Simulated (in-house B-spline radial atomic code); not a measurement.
**Lv³⁸⁺: ionisation energy by several methods**

How far do functionals differ on the ionisation energy of Lv³⁸⁺? Each run solves Lv³⁸⁺ and then the next ion ([Xe] 4f14 5d9).

Program: in-house B-spline radial atomic code version 1. Level of theory: scalar-relativistic (X2C), several functionals, spin-polarised; spherical all-electron atom at the radial basis limit. These are calculated values, not measurements, unless marked.

**1. Starting point**

```
element       : livermorium (Z = 116)
charge        : +38
electrons     : 78
configuration : [Xe] 4f14 5d10
nucleus       : Fermi, rms radius 6.123 fm
```

The outer shells:

[Xe] 4f14 5d10
```
[Xe] core
4f [↑↓][↑↓][↑↓][↑↓][↑↓][↑↓][↑↓]
5d [↑↓][↑↓][↑↓][↑↓][↑↓]
```

Where spins are not typed, each open shell is filled with up spins first.

The configuration is taken from the isoelectronic series, and need not be the lowest at this charge.

**2. OLYP, a GGA**

Settings of the run:

```ini
Z = 116
electrons = 78.0
configuration = [Xe] 4f14 5d10
hamiltonian = x2c
method = optx,lyp
spin_polarised = True
nucleus = fermi
rms_radius = 6.122588435307758
mass_number = 293
atomic_mass = 293.204583
speed_of_light = 137.035999084
```

Results of the run (chosen fields of its result record, rounded):

```text
{
  "status": "converged",
  "scf [iteration, energy, orbital gradient]": [
    [1, -50915.8049542, 7.35],
    [2, -51105.2355975, 2.76],
    [3, -51136.2102057, 0.871],
    [4, -51139.2123076, 0.266],
    [5, -51139.4566388, 0.107],
    [6, -51139.5080824, 0.00486],
    [7, -51139.5081156, 4.93e-05],
    [8, -51139.5081156, 2.8e-06],
    [9, -51139.5081156, 6.64e-08]
  ],
  "energy [hartree]": {"total": -51139.5081156, "kinetic": 76494.8739881, "nuclear": -141281.795344, "coulomb": 14384.3961791, "xc": -736.982938542},
  "orbitals [hartree, bohr; up spins, the down spins are equal]": [
    ["name", "occ", "eps", "<r>", "<r^2>", "<1/r>", "r_max"],
    ["1s up", 1.0, -7779.9146, 0.0080623, 0.00010082, 262.86, 0.0035929],
    ["2s up", 1.0, -1647.9494, 0.037101, 0.0017118, 66.749, 0.031576],
    ["2p up", 3.0, -1240.3631, 0.038316, 0.0018313, 34.773, 0.028956],
    ["3s up", 1.0, -478.91976, 0.099844, 0.011603, 21.923, 0.093203],
    ["3p up", 3.0, -370.43753, 0.1096, 0.014091, 13.685, 0.10167],
    ["3d up", 5.0, -300.54273, 0.10333, 0.012474, 11.594, 0.085414],
    ["4s up", 1.0, -170.29697, 0.2137, 0.05183, 8.9676, 0.20677],
    ["4p up", 3.0, -134.77801, 0.24016, 0.065718, 6.2228, 0.2319],
    ["4d up", 5.0, -108.55957, 0.25016, 0.071948, 5.3505, 0.23684],
    ["5s up", 1.0, -75.591987, 0.40939, 0.18745, 4.1696, 0.40485],
    ["5p up", 3.0, -62.751492, 0.46252, 0.23966, 3.1347, 0.45861],
    ["4f up", 7.0, -86.74348, 0.23538, 0.063525, 4.9488, 0.19763],
    ["5d up", 5.0, -52.331195, 0.50275, 0.28475, 2.7196, 0.49663]
  ],
  "sum_r [bohr^k]": {"-1": 1342.153, "1": 18.49744, "2": 7.014225},
  "ionisation_energy [hartree]": 53.1423938
}
```

It took 0.3 s on 1 thread, shared host.

The run also solves the next ion with the same method; the record keeps the difference, ionisation_energy.

**3. LDA (PW92)**

Changes to the settings of step 2:

```diff
@@ -4,3 +4,3 @@
 hamiltonian = x2c
-method = optx,lyp
+method = lda,pw
 spin_polarised = True
```

Result record:

```text
{
  "status": "converged",
  "iterations": 9,
  "energy [hartree]": {"total": -51094.0588171, "kinetic": 76354.650536, "nuclear": -141131.908388, "coulomb": 14374.1188853, "xc": -690.919850438},
  "orbitals [hartree, bohr; up spins, the down spins are equal]": [
    ["name", "occ", "eps", "<r>"],
    ["1s up", 1.0, -7773.6432, 0.008071],
    ["2s up", 1.0, -1645.8755, 0.037134],
    ["2p up", 3.0, -1239.6264, 0.038323],
    ["3s up", 1.0, -478.17886, 0.099928],
    ["3p up", 3.0, -370.06913, 0.10964],
    ["3d up", 5.0, -300.18984, 0.10337],
    ["4s up", 1.0, -169.96539, 0.21389],
    ["4p up", 3.0, -134.56853, 0.24034],
    ["4d up", 5.0, -108.37627, 0.25039],
    ["5s up", 1.0, -75.46056, 0.40953],
    ["5p up", 3.0, -62.638183, 0.46291],
    ["4f up", 7.0, -86.575519, 0.23559],
    ["5d up", 5.0, -52.233173, 0.50357]
  ],
  "sum_r [bohr^k]": {"-1": 1340.45, "1": 18.51592, "2": 7.031011},
  "ionisation_energy [hartree]": 53.0477443
}
```

Run time: 0.28 s. Hardware: 1 thread, shared host.

**4. Results**

| method | rung | total energy (hartree) | ΔSCF (eV) | −ε highest (eV) |
| --- | --- | --- | --- | --- |
| LDA (PW92) | LDA | -51094.0588 | 1443.50 | 1421.34 (5d up) |
| OLYP | GGA | -51139.5081 | 1446.08 | 1424.00 (5d up) |

For the ionisation energy the methods span 2.58 eV, from LDA (PW92) (1443.50 eV) to OLYP (1446.08 eV), which is 0.18 % of the mean. No tabulated value is at hand. Relativistic terms that a run leaves out are large in so heavy an atom.

Members of this set that are not shown: 5 used exact exchange with fractional occupations of an open shell, which is unsound here.

What each method cost (CPU seconds, one thread, shared host; runs marked * also made radial tables):

| method | CPU time |
| --- | --- |
| LDA (PW92) | 0.28 s |
| OLYP | 0.3 s |
